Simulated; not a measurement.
# MnIn3: from a guess to a relaxed structure

Where does this trial cell of MnIn3 go when cell and atoms are let free?

Method: DFT PBE, scalar-relativistic, plane waves, PAW.

1 further run of the same task is left out (it didn't finish).

## 1. The system as given

It takes space group P6/mmm (No. 191, hexagonal). The conventional cell has a = 3.966 Å, b = 3.966 Å, c = 7.787 Å, α = 90.00°, β = 90.00°, γ = 120.00°. Mn (site symmetry 6/mmm) is surrounded by 6 In at 2.29 Å. In (site symmetry 6/mmm) is surrounded by 2 Mn at 3.89 Å and 6 In at 3.97 Å. Around In (site symmetry -6m2) lie 3 In at 2.29 Å and 3 Mn at 2.29 Å.

Coordinates:

```cif
data_structure
_symmetry_space_group_name_H-M 'P 1'
_symmetry_Int_Tables_number 1
_cell_length_a 3.9663
_cell_length_b 3.9663
_cell_length_c 7.7868
_cell_angle_alpha 90.000
_cell_angle_beta 90.000
_cell_angle_gamma 120.000
_cell_volume 106.09
loop_
_atom_site_label
_atom_site_type_symbol
_atom_site_fract_x
_atom_site_fract_y
_atom_site_fract_z
_atom_site_occupancy
Mn1 Mn 0.00000 0.00000 0.50000 1
In1 In 0.00000 0.00000 0.00000 1
In2 In 0.33333 0.66667 0.50000 1
In3 In 0.66667 0.33333 0.50000 1
```

Recipe of the guess: random cell by space group and Wyckoff sites (P6/mmm, No. 191). Lengths come from tabulated atomic sizes and are only a guess.

## 2. Probe: one point on a coarse mesh

Input file input.yaml:

```yaml
crystal:
  lattice:
    - [3.96631654, 0.0, 0.0]
    - [-1.98315827, 3.43493088, 0.0]
    - [0.0, 0.0, 7.78681943]
  atoms:
    - { symbol: Mn, position: [0.0, 0.0, 0.5], spin: 4.0 }
    - { symbol: In, position: [0.0, 0.0, 0.0] }
    - { symbol: In, position: [0.33333333, 0.66666667, 0.5] }
    - { symbol: In, position: [0.66666667, 0.33333333, 0.5] }
basis:
  ecutwfc: 420
kpoints:
  mp_grid: { grid: [6, 6, 2] }
hamiltonian:
  xc: pbe
scf:
  occupations: { method: gaussian, width: 0.1 }
  lower_state_search: "off"
output:
  forces: true
  stress: true
  eigenvalues: true
  populations: true
magnetization:
  spin_polarized: true
```

Started as:

```console
> dft run input.yaml --threads 1 --pin off --max-ram 2560MiB --backend cpu --events-out ev --progress --plain --runs-dir out
```

The program printed (excerpt; [...] marks lines left out):

```text
Warning: RAYON_NUM_THREADS=1 ignored (pool sized by the plan → 1); use --threads N
[...]
Pseudopotentials: kind: paw
Pseudopotential: Mn, paw, valence charge 15, recommended cutoff 420 eV (normal), Mn.paw
Pseudopotential: In, paw, valence charge 13, recommended cutoff 420 eV (normal), In.paw
Functional definition: PBE
[...]
Crystal: 4 atoms, lattice volume = 106.088 Å³
Basis set: ecut = 420 eV, 2127 PW (Γ), exchange–correlation on 54×54×108 points (8 copies of the dense FFT grid, shifted against one another)
Bands: 35, of which v1, the nominal top of the filled ones, is band 27 counted from 1 (26 counted from 0)
Symmetry: 24 space group operations
Space group: P6/mmm (ITA 191), of the structure as read, at distance tolerance 4.7e-5 Å
[...]
Fermi energy:    9.053897 eV
[...]
--- Forces (eV/Å), atoms counted from 1 ---
  atom   1  Mn    -0.00000000     0.00000000     0.00000000
  atom   2  In    -0.00000000     0.00000000     0.00000000
  atom   3  In     0.00000000     0.00000000     0.00000000
  atom   4  In     0.00000000    -0.00000000    -0.00000000
[...]
--- Stress (GPa, compression-positive) ---
       72.389482       0.000000       0.000000
        0.000000      72.389482       0.000000
        0.000000       0.000000      -4.515568
  P = ⅓ Tr σ = 46.7545 GPa (467.545 kbar)
--- Band table (eV; the first three rows and the last of 28) ---
[...]
--- Löwdin populations: 4 sites ---
  site symbol       q [e]    m [muB]
     0     Mn     14.6812     2.4868
     1     In     12.9827     0.2081
     2     In     13.0534     0.0009
     3     In     13.0534     0.0009
  spilling = 0.004244 (of n_electrons = 54.000000)
```

It took 22 s on 1 thread of Intel Xeon at 2.50GHz (Skylake/Cascade Lake), shared host; peak memory 0.45 GiB.

Per atom:

```
atom  moment in the atom's sphere (μB)  Löwdin electrons
 Mn1                              2.15             14.68
 In2                              0.12             12.98
 In3                              0.01             13.05
 In4                              0.01             13.05
```

The Löwdin counts miss 0.23 of the 54 electrons, which the atomic orbitals do not span, so they are no charges.

The probe gives pressure 46.8 GPa, largest force 0.00 eV/Å, gap on this mesh none (metal). A cheap, loose relaxation comes first.

## 3. A loose first relaxation

input.yaml, as its differences from that of step 2:

```diff
@@ -26 +26,6 @@
   spin_polarized: true
+relax:
+  adjacent_minimum: "off"
+  f_tol: 0.04
+  max_steps: 70
+  cell: { stress_tol: 0.4 }
```

Started as:

```console
> dft run input.yaml --threads 1 --pin off --max-ram 2560MiB --backend cpu --events-out ev --progress --plain --runs-dir out
```

The program printed:

```text
Warning: RAYON_NUM_THREADS=1 ignored (pool sized by the plan → 1); use --threads N
Engine: dft, x86_64-unknown-linux-gnu
[... 4 set-up lines as earlier in the session ...]
  parameter kappa = 0.804
  parameter beta = 0.06672455060314922
  exchange = pbe_x(kappa = kappa, mu = beta*pi^2/3)
  correlation = pbe_c(beta = beta)
Crystal: 4 atoms, lattice volume = 106.088 Å³
Basis set: ecut = 420 eV, 2127 PW (Γ), exchange–correlation on 54×54×108 points (8 copies of the dense FFT grid, shifted against one another)
Bands: 35, of which v1, the nominal top of the filled ones, is band 27 counted from 1 (26 counted from 0)
[... 2 set-up lines as earlier in the session ...]
Magnetic group: BNS 191.233 (UNI 1463), of the structure as read, at distance tolerance 4.7e-5 Å
k-points: 14 of 72
Non-local potential: Mn, projectors of the file, l = 0: 3, l = 1: 2, l = 2: 3, l = 3: 1
Non-local potential: In, projectors of the file, l = 0: 2, l = 1: 2, l = 2: 2, l = 3: 2
PAW form: soft (Blöchl's): semilocal exchange-correlation on the pseudo side does not see the compensation charge
PAW one-centre angular grid: Mn, 590 points (default); XC on 64 Gauss nodes
PAW one-centre angular grid: In, 590 points (default); XC on 64 Gauss nodes
Initial density: superposition of atomic densities (chi_scale 0.1, normalization cell)
Starting moments: Σ|m| = 4 μB on 1 of 4 sites
Initial wavefunctions: pseudopotential atomic-orbital guess
Functional: x = pbe(κ = 0.804, μ = 0.2195149727645171), c = pbe(β = 0.06672455060314922)
SCF iter   1: F=—  HF=-20688.744414 eV  |F-HF|=—  |Δ(HF+E_count)|=         —  Δρ=1.92e-1 (↑2.59e-2 ↓1.92e-1)  dr2=8.08e1  dr2_m=7.91e0  M=0.958 μB ∫|m|=1.358 μB  β_m=0.30  ethr=3.10e-3  ⟨swp⟩=7.5  Hψ=4725  notcnv=0
preconditioner: auto → Kerker (q_TF=auto, 2.438 Å⁻¹)  [metal: Δε(μ)=0.081 eV  Ē_g=14.730 eV  σ=0.100 eV  W_gap=0.43  n_scr=24 (ndim 8)  ℏωp=24.5 eV  f_vac=0.028  D(μ)=3.25/eV (n_scr^D=22)]
spin=Collinear: Kerker preconditioning applied to the charge; magnetization (m = ρ↑ − ρ↓) channel mixes plain (no charge-response kernel on spin).
SCF iter   2: F=—  HF=-20683.731822 eV  |F-HF|=—  |Δ(HF+E_count)|=    5.01e0  Δρ=8.80e-2 (↑8.80e-2 ↓2.73e-2)  dr2=8.70e0  dr2_m=1.88e0  M=2.888 μB ∫|m|=3.136 μB  β_m=0.30  ethr=3.10e-3  ⟨swp⟩=3.8  Hψ=2467  notcnv=0  defer=63
Mixer restart at iter 2: flushing history
spin-set hold released at iteration 2 (the charge has settled, or the pull on large starting moments outlasts its swing): the magnetisation degrees of freedom join the quasi-Newton model from the next iteration; the mixer history was flushed
SCF iter   3: F=—  HF=-20682.687243 eV  |F-HF|=—  |Δ(HF+E_count)|=    1.04e0  Δρ=5.36e-2 (↑3.25e-2 ↓5.36e-2)  dr2=9.52e0  dr2_m=1.51e0  M=2.376 μB ∫|m|=2.640 μB  β_m=0.37  ethr=3.10e-3  ⟨swp⟩=3.0  Hψ=2225  notcnv=0  defer=66
SCF iter   4: F=—  HF=-20682.218550 eV  |F-HF|=—  |Δ(HF+E_count)|=   4.69e-1  Δρ=3.08e-2 (↑3.08e-2 ↓1.90e-2)  dr2=4.00e0  dr2_m=4.01e-1  M=2.821 μB ∫|m|=2.951 μB  β_m=0.58  ethr=3.10e-3  ⟨swp⟩=2.1  Hψ=1336  notcnv=0  defer=60
SCF iter   5: F=—  HF=-20681.620458 eV  |F-HF|=—  |Δ(HF+E_count)|=   5.98e-1  Δρ=5.13e-3 (↑5.13e-3 ↓4.83e-3)  dr2=2.17e-1  dr2_m=4.98e-3  M=2.871 μB ∫|m|=2.981 μB  β_m=0.66  ethr=3.10e-3  ⟨swp⟩=3.0  Hψ=1967  notcnv=0  defer=56
SCF iter   6: F=—  HF=-20681.595063 eV  |F-HF|=—  |Δ(HF+E_count)|=   2.54e-2  Δρ=2.56e-3 (↑2.56e-3 ↓1.81e-3)  dr2=2.31e-2  dr2_m=8.92e-4  M=2.845 μB ∫|m|=2.992 μB  β_m=0.71  ethr=4.03e-4  ⟨swp⟩=2.0  Hψ=1273  notcnv=0  defer=56
SCF iter   7: F=—  HF=-20681.597384 eV  |F-HF|=—  |Δ(HF+E_count)|=   2.32e-3  Δρ=2.77e-3 (↑8.58e-4 ↓2.77e-3)  dr2=1.42e-2  dr2_m=2.04e-3  M=2.798 μB ∫|m|=2.953 μB  β_m=0.81  ethr=4.29e-5  ⟨swp⟩=2.0  Hψ=1056  notcnv=0  defer=56
SCF iter   8: F=—  HF=-20681.599559 eV  |F-HF|=—  |Δ(HF+E_count)|=   2.18e-3  Δρ=2.65e-3 (↑6.18e-4 ↓2.65e-3)  dr2=1.28e-2  dr2_m=1.53e-3  M=2.788 μB ∫|m|=2.949 μB  β_m=0.90  ethr=2.63e-5  ⟨swp⟩=1.2  Hψ=927  notcnv=0  defer=56
SCF iter   9: F=—  HF=-20681.600045 eV  |F-HF|=—  |Δ(HF+E_count)|=   4.86e-4  Δρ=7.78e-4 (↑7.78e-4 ↓2.50e-4)  dr2=1.87e-3  dr2_m=9.97e-5  M=2.790 μB ∫|m|=2.957 μB  β_m=0.95  ethr=2.36e-5  ⟨swp⟩=2.0  Hψ=1063  notcnv=0  defer=56
SCF iter  10: F=—  HF=-20681.600084 eV  |F-HF|=—  |Δ(HF+E_count)|=   3.91e-5  Δρ=4.32e-4 (↑4.32e-4 ↓2.83e-4)  dr2=2.29e-4  dr2_m=1.04e-4  M=2.777 μB ∫|m|=2.945 μB  β_m=0.98  ethr=3.46e-6  ⟨swp⟩=1.0  Hψ=953  notcnv=0  defer=56
SCF iter  11: F=—  HF=-20681.600180 eV  |F-HF|=—  |Δ(HF+E_count)|=   9.61e-5  Δρ=1.51e-4 (↑1.51e-4 ↓1.35e-4)  dr2=2.17e-5  dr2_m=1.50e-5  M=2.758 μB ∫|m|=2.928 μB  β_m=0.99  ethr=4.24e-7  ⟨swp⟩=2.5  Hψ=1673  notcnv=0  defer=56
SCF iter  12: F=—  HF=-20681.600170 eV  |F-HF|=—  |Δ(HF+E_count)|=   1.02e-5  Δρ=9.07e-5 (↑9.07e-5 ↓6.34e-5)  dr2=1.68e-5  dr2_m=3.58e-6  M=2.750 μB ∫|m|=2.921 μB  β_m=0.99  ethr=4.03e-8  ⟨swp⟩=2.0  Hψ=1629  notcnv=0  defer=56
SCF iter  13: F=—  HF=-20681.600178 eV  |F-HF|=—  |Δ(HF+E_count)|=   8.01e-6  Δρ=7.84e-5 (↑2.64e-5 ↓7.84e-5)  dr2=1.25e-5  dr2_m=9.31e-7  M=2.742 μB ∫|m|=2.914 μB  β_m=1.00  ethr=3.11e-8  ⟨swp⟩=2.0  Hψ=1664  notcnv=0  defer=56
SCF iter  14: F=—  HF=-20681.600179 eV  |F-HF|=—  |Δ(HF+E_count)|=   6.52e-7  Δρ=1.39e-5 (↑1.39e-5 ↓6.97e-6)  dr2=6.10e-7  dr2_m=2.27e-8  M=2.741 μB ∫|m|=2.913 μB  β_m=0.95  ethr=2.31e-8  ⟨swp⟩=2.0  Hψ=1089  notcnv=0  defer=56
SCF iter  15: F=—  HF=-20681.600179 eV  |F-HF|=—  |Δ(HF+E_count)|=   1.35e-7  Δρ=5.02e-6 (↑5.02e-6 ↓4.37e-6)  dr2=1.06e-7  dr2_m=1.47e-9  M=2.740 μB ∫|m|=2.912 μB  β_m=0.98  ethr=1.13e-9  ⟨swp⟩=2.0  Hψ=1107  notcnv=0  defer=56
iter 16 did not close the SCF: its close was put off until two iterations running show no level that it waits for move by more than its bar (scf_convergence_deferred on its scf_iter line)
SCF iter  16: F=-20681.600179 eV  HF=-20681.600179 eV  |F-HF|=2.70e-9  |Δ(HF+E_count)|=   1.02e-8  Δρ=1.21e-6 (↑1.21e-6 ↓9.09e-7)  dr2=5.64e-9  dr2_m=1.73e-10  M=2.740 μB ∫|m|=2.912 μB  β_m=0.96  ethr=1.85e-10  ⟨swp⟩=10.8  Hψ=4166  notcnv=0
iter 17 did not close the SCF: its close was put off until two iterations running show no level that it waits for move by more than its bar (scf_convergence_deferred on its scf_iter line)
SCF iter  17: F=-20681.600179 eV  HF=-20681.600179 eV  |F-HF|=3.15e-8  |Δ(HF+E_count)|=   2.96e-9  Δρ=3.33e-6 (↑1.50e-6 ↓3.33e-6)  dr2=3.41e-8  dr2_m=9.37e-10  M=2.740 μB ∫|m|=2.912 μB  β_m=0.96  ethr=1.04e-11  ⟨swp⟩=1.6  Hψ=2834  notcnv=0
SCF iter  18: F=-20681.600179 eV  HF=-20681.600179 eV  |F-HF|=3.49e-10  |Δ(HF+E_count)|=   1.86e-9  Δρ=3.52e-7 (↑3.52e-7 ↓2.62e-7)  dr2=3.62e-10  dr2_m=1.08e-11  M=2.740 μB ∫|m|=2.912 μB  ethr=1.04e-11  ⟨swp⟩=1.8  Hψ=2440  notcnv=0
SCF 1 converged in 18 iterations: F = -20681.600179 eV  dr2 = 3.62e-10
relax step   1: F+E_penalty+E_count = -20681.60017893 eV  Δ(F+E_penalty+E_count) = +0.000e0 eV  max|allowed force component| = 3.701e-17 eV/Å  Δτ_max = 0.0000 Å  P = +46.754 GPa  Ω = 106.088 Å³  (18 SCF iters, dr2 threshold 1.00e-7 eV, accepted)
[... from here on, the SCF cycles and remarks between the steps are left out ...]
relax step   2: F+E_penalty+E_count = -20685.38293670 eV  Δ(F+E_penalty+E_count) = -3.783e0 eV  max|allowed force component| = 3.180e-18 eV/Å  Δτ_max = 0.0000 Å  P = +27.421 GPa  Ω = 116.146 Å³  energy of the carried Pulay correction = -4.793e-3 eV  (15 SCF iters, dr2 threshold 4.00e-7 eV, accepted)
relax step   3: F+E_penalty+E_count = -20687.63962544 eV  Δ(F+E_penalty+E_count) = -2.257e0 eV  max|allowed force component| = 5.782e-18 eV/Å  Δτ_max = 0.0000 Å  P = +14.110 GPa  Ω = 125.934 Å³  energy of the carried Pulay correction = -9.061e-3 eV  (10 SCF iters, dr2 threshold 4.00e-7 eV, accepted)
relax step   4: F+E_penalty+E_count = -20688.92526776 eV  Δ(F+E_penalty+E_count) = -1.286e0 eV  max|allowed force component| = 2.255e-17 eV/Å  Δτ_max = 0.0000 Å  P = +5.992 GPa  Ω = 134.063 Å³  energy of the carried Pulay correction = -1.235e-2 eV  (14 SCF iters, dr2 threshold 4.00e-7 eV, accepted)
relax step   5: F+E_penalty+E_count = -20689.55521488 eV  Δ(F+E_penalty+E_count) = -6.299e-1 eV  max|allowed force component| = 1.850e-17 eV/Å  Δτ_max = 0.0000 Å  P = -0.629 GPa  Ω = 139.431 Å³  energy of the carried Pulay correction = -1.440e-2 eV  (12 SCF iters, dr2 threshold 4.00e-7 eV, accepted)
relax step   6: F+E_penalty+E_count = -20689.80128333 eV  Δ(F+E_penalty+E_count) = -2.461e-1 eV  max|allowed force component| = 7.401e-17 eV/Å  Δτ_max = 0.0000 Å  P = -3.227 GPa  Ω = 137.098 Å³  energy of the carried Pulay correction = -1.352e-2 eV  (9 SCF iters, dr2 threshold 4.00e-7 eV, accepted)
relax step   7: F+E_penalty+E_count = -20690.06341588 eV  Δ(F+E_penalty+E_count) = -2.621e-1 eV  max|allowed force component| = 6.476e-17 eV/Å  Δτ_max = 0.0000 Å  P = -4.009 GPa  Ω = 130.644 Å³  energy of the carried Pulay correction = -1.100e-2 eV  (10 SCF iters, dr2 threshold 4.00e-7 eV, accepted)
relax step   8: F+E_penalty+E_count = -20690.31470354 eV  Δ(F+E_penalty+E_count) = -2.513e-1 eV  max|allowed force component| = 1.885e-16 eV/Å  Δτ_max = 0.0000 Å  P = -3.990 GPa  Ω = 123.595 Å³  energy of the carried Pulay correction = -8.085e-3 eV  (9 SCF iters, dr2 threshold 4.00e-7 eV, accepted)
relax step   9: F+E_penalty+E_count = -20690.50298977 eV  Δ(F+E_penalty+E_count) = -1.883e-1 eV  max|allowed force component| = 7.401e-17 eV/Å  Δτ_max = 0.0000 Å  P = -1.929 GPa  Ω = 114.190 Å³  energy of the carried Pulay correction = -3.908e-3 eV  (12 SCF iters, dr2 threshold 4.00e-7 eV, accepted)
relax step  10: F+E_penalty+E_count = -20690.53320750 eV  Δ(F+E_penalty+E_count) = -3.022e-2 eV  max|allowed force component| = 1.295e-16 eV/Å  Δτ_max = 0.0000 Å  P = -0.767 GPa  Ω = 110.542 Å³  energy of the carried Pulay correction = -2.191e-3 eV  (11 SCF iters, dr2 threshold 4.00e-7 eV, accepted)
relax step  11: F+E_penalty+E_count = -20690.61668344 eV  Δ(F+E_penalty+E_count) = -8.348e-2 eV  max|allowed force component| = 1.850e-17 eV/Å  Δτ_max = 0.0000 Å  P = +0.899 GPa  Ω = 101.402 Å³  energy of the carried Pulay correction = +2.376e-3 eV  (15 SCF iters, dr2 threshold 4.00e-7 eV, accepted)
relax step  12: F+E_penalty+E_count = -20690.59947167 eV  Δ(F+E_penalty+E_count) = +1.721e-2 eV  max|allowed force component| = 2.197e-17 eV/Å  Δτ_max = 0.0000 Å  P = -1.101 GPa  Ω = 105.175 Å³  energy of the carried Pulay correction = +4.425e-4 eV  (12 SCF iters, dr2 threshold 4.00e-7 eV, rejected (line search))
relax step  13: F+E_penalty+E_count = -20690.61840961 eV  Δ(F+E_penalty+E_count) = -1.726e-3 eV  max|allowed force component| = 4.568e-17 eV/Å  Δτ_max = 0.0000 Å  P = -0.103 GPa  Ω = 102.548 Å³  energy of the carried Pulay correction = +1.781e-3 eV  (11 SCF iters, accepted)
relax step  14: F+E_penalty+E_count = -20690.61957884 eV  Δ(F+E_penalty+E_count) = -1.169e-3 eV  max|allowed force component| = 9.252e-18 eV/Å  Δτ_max = 0.0000 Å  P = +0.027 GPa  Ω = 102.564 Å³  energy of the carried Pulay correction = +1.773e-3 eV  (6 SCF iters, dr2 threshold 4.00e-7 eV, accepted)
relax step  15: F+E_penalty+E_count = -20690.76492488 eV  Δ(F+E_penalty+E_count) = -1.453e-1 eV  max|allowed force component| = 8.095e-18 eV/Å  Δτ_max = 0.0000 Å  P = +2.285 GPa  Ω = 102.564 Å³  stress off target by 3.33e0 GPa  SCF on the basis re-selected at this cell (its energy is not comparable with the rows above)  (10 SCF iters)
relax step  16: F+E_penalty+E_count = -20690.79564100 eV  Δ(F+E_penalty+E_count) = -3.072e-2 eV  max|allowed force component| = 1.561e-17 eV/Å  Δτ_max = 0.0000 Å  P = +0.870 GPa  Ω = 104.815 Å³  energy of the carried Pulay correction = -6.584e-4 eV  (10 SCF iters, dr2 threshold 4.00e-7 eV, accepted)
relax step  17: F+E_penalty+E_count = -20690.80039580 eV  Δ(F+E_penalty+E_count) = -4.755e-3 eV  max|allowed force component| = 9.252e-18 eV/Å  Δτ_max = 0.0000 Å  P = -0.167 GPa  Ω = 107.273 Å³  energy of the carried Pulay correction = -1.361e-3 eV  (10 SCF iters, dr2 threshold 4.00e-7 eV, accepted)
relax step  18: F+E_penalty+E_count = -20690.80163661 eV  Δ(F+E_penalty+E_count) = -1.241e-3 eV  max|allowed force component| = 1.272e-17 eV/Å  Δτ_max = 0.0000 Å  P = -0.173 GPa  Ω = 107.273 Å³  stress off target by 2.73e-1 GPa  SCF on the basis re-selected at this cell (its energy is not comparable with the rows above)  (6 SCF iters)
basis re-selected at this cell: Δ(F+E_penalty+E_count) = -1.241e-3 eV, ΔP = -0.006 GPa vs the last step (what re-selecting the basis moved, of the pressure what is left beyond the Pulay correction that the steps carried, after the strain that the cell walked since its last selection, with what the two solves' SCF thresholds leave and, on support functions, any second-order correction that the steps lacked; it is no measure of the basis error at this ecutwfc). This SCF's stress stands 2.73e-1 GPa from its target on what of the cell is left free (relax.cell.stress_tol is 4.00e-1 GPa) and its largest allowed force component is 1.27e-17 eV/Å (relax.f_tol is 4.00e-2 eV/Å): within both
SCF converged after 6 iterations
Magnetization: 2.4352 μB (28.2176 up, 25.7824 down)
Absolute magnetization: 3.0315 μB (∫|ρ↑−ρ↓|, with the PAW one-centre terms)
Spin contamination: 0.2448 ħ² per cell (⟨S²⟩ above its minimum at these occupations)
Per-site moments (μB) at R_I (Å): [(2.4717779480414013, 1.0653452026641663), (-0.025029441663317754, 1.0653452026641663), (-0.043631179421332364, 1.166258580069623), (-0.04363117942133293, 1.166258580069623)]
Free energy (F): -20690.801637 eV
Harris-Foulkes:  -20690.801637 eV  (|F-HF|=7.28e-12)
Internal energy: -20690.782096 eV  (E = F + TS)
E sigma→0 (E₀):  -20690.791866 eV
Entropy (-TS):   -0.019541 eV (-4.885 meV/atom)
Fermi energy:    9.024136 eV
--- Per-component energies (eV) ---
  E_band       = -449.220891
  E_kinetic    = 1032.486665
  E_local      = -6786.401781  (includes V_loc(G=0)·N_el)
  E_nonlocal   = 1344.537890
  E_hartree    = 2805.711329
  E_xc         = -759.067683
  E_vxc        = -442.476057  (∫ρ·V_xc dr)
  E_paw        = -13764.318914  (= ΣΔE_a)
  E_vpaw       = -1208.791835  (= ΣTr[D̂ρ^β])
  E_aug_tail   = 0.000070  (compensation charges beyond the density's cutoff)
  E_ewald      = -4563.729672
  E_smearing   = -0.019541  (= −TS)
  E_closure    = 0.000000  (closes the sum)
  Σ components = -20690.801637   (vs F -20690.801637, Δ=0.00e0)
--- Forces (eV/Å), atoms counted from 1 ---
  atom   1  Mn     0.00000000     0.00000000     0.00000000
  atom   2  In    -0.00000000     0.00000000     0.00000000
  atom   3  In     0.00000000     0.00000000     0.00000000
  atom   4  In     0.00000000    -0.00000000    -0.00000000
  max |Σ_I F_I| component: 4.63e-18 eV/Å
--- Stress (GPa, compression-positive) ---
       -0.272964      -0.000000      -0.000000
       -0.000000      -0.272964       0.000000
       -0.000000       0.000000       0.026035
  P = ⅓ Tr σ = -0.1733 GPa (-1.733 kbar)
--- Band table (eV; the first three rows and the last of 28) ---
  k-point 0 ↑: bands = ["-71.2590", "-40.1042", "-40.1042", "-39.8872", "-6.0790", "-5.9073", "-5.9073", "-5.8729", "-5.8729", "-5.6873", "-5.6873", "-5.6195", "-5.6195", "-5.5604", "-5.5416", "-5.4776", "-5.4776", "-5.3985", "-5.3985", "0.0193", "4.6005", "6.1331", "6.1331", "6.8509", "7.1555", "7.1555", "9.1092", "9.1994", "9.5372", "9.5372", "10.8071", "10.8071", "11.9437", "13.5806", "14.5758"]
[... 3 lines left out ...]
--- Relaxed structure (16 steps of the walk, 15 accepted, 2 SCFs on fresh bases) ---
  F+E_penalty+E_count = -20690.80163661 eV   max|allowed force component| = 1.272e-17 eV/Å   (the final SCF, on the basis selected at the relaxed cell)
  cell:  # Å, volume = 107.2729 Å³
    - [4.897016037439327, 2.1246229658596202e-33, 4.30303385490556e-34]
    - [-2.4485080187196635, 4.240940291162265, -6.483588841606568e-18]
    - [8.447875328780356e-34, -1.469797713811403e-17, 5.165310073523231]
  atoms:
    - { symbol: Mn, position: [-9.62964972193618e-35, 0.0, 0.5] }
    - { symbol: In, position: [4.665578523761215e-35, -5.021018969530512e-35, -9.273015376718553e-69] }
    - { symbol: In, position: [0.3333333333333333, 0.6666666666666666, 0.5] }
    - { symbol: In, position: [0.6666666666666666, 0.3333333333333333, 0.5] }
--- Löwdin populations: 4 sites ---
  site symbol       q [e]    m [muB]
     0     Mn     14.4439     2.6599
     1     In     13.1239    -0.0670
     2     In     13.1400    -0.0828
     3     In     13.1400    -0.0828
  spilling = 0.002820 (of n_electrons = 54.000000)
```

Run time: 5.6 min. Hardware: 1 thread of Intel Xeon at 2.50GHz (Skylake/Cascade Lake), shared host; peak memory 0.47 GiB.

Relaxation path:

| step | E - E(step 1) (eV/cell) | largest force component (eV/Å) | pressure (GPa) | volume (Å³) |
| --- | --- | --- | --- | --- |
| 1 | 0.0000 | 0.0000 | 46.75 | 106.09 |
| 2 | -3.7828 | 0.0000 | 27.42 | 116.15 |
| 3 | -6.0394 | 0.0000 | 14.11 | 125.93 |
| 4 | -7.3251 | 0.0000 | 5.99 | 134.06 |
| 5 | -7.9550 | 0.0000 | -0.63 | 139.43 |
| 6 | -8.2011 | 0.0000 | -3.23 | 137.10 |
| 7 | -8.4632 | 0.0000 | -4.01 | 130.64 |
| 8 | -8.7145 | 0.0000 | -3.99 | 123.59 |
| 9 | -8.9028 | 0.0000 | -1.93 | 114.19 |
| 10 | -8.9330 | 0.0000 | -0.77 | 110.54 |
| 11 | -9.0165 | 0.0000 | 0.90 | 101.40 |
| 12 | -8.9993 | 0.0000 | -1.10 | 105.18 |
| 13 | -9.0182 | 0.0000 | -0.10 | 102.55 |
| 14 | -9.0194 | 0.0000 | 0.03 | 102.56 |
| 15 | -9.1647 | 0.0000 | 2.29 | 102.56 |
| 16 | -9.1955 | 0.0000 | 0.87 | 104.81 |
| 17 | -9.2002 | 0.0000 | -0.17 | 107.27 |
| 18 | -9.2015 | 0.0000 | -0.17 | 107.27 |

Step 1 is the start. Steps 15, 18 each repeat the geometry before them on a plane-wave basis chosen anew, so the energy can jump there without any move. Step 12 was tried and not accepted.

|  | before | after | change |
| --- | --- | --- | --- |
| a (Å) | 3.966 | 4.897 | +23.5 % |
| b (Å) | 3.966 | 4.897 | +23.5 % |
| c (Å) | 7.787 | 5.165 | -33.7 % |
| volume (Å³/atom) | 26.52 | 26.82 | +1.1 % |
| shortest distance (Å) | 2.290 | 2.583 | +12.8 % |
| space group (0.01 Å) | P6/mmm | P6/mmm | same |

Forces and stress were held to the start's 24 operations: a distortion of lower symmetry was not tested.

Site by site:

```
atom  moment in the atom's sphere (μB)  Löwdin electrons
 Mn1                              2.47             14.44
 In2                             -0.03             13.12
 In3                             -0.04             13.14
 In4                             -0.04             13.14
```

The Löwdin counts miss 0.15 of the 54 electrons, which the atomic orbitals do not span, so they are no charges.

[end of part 1 of 3]
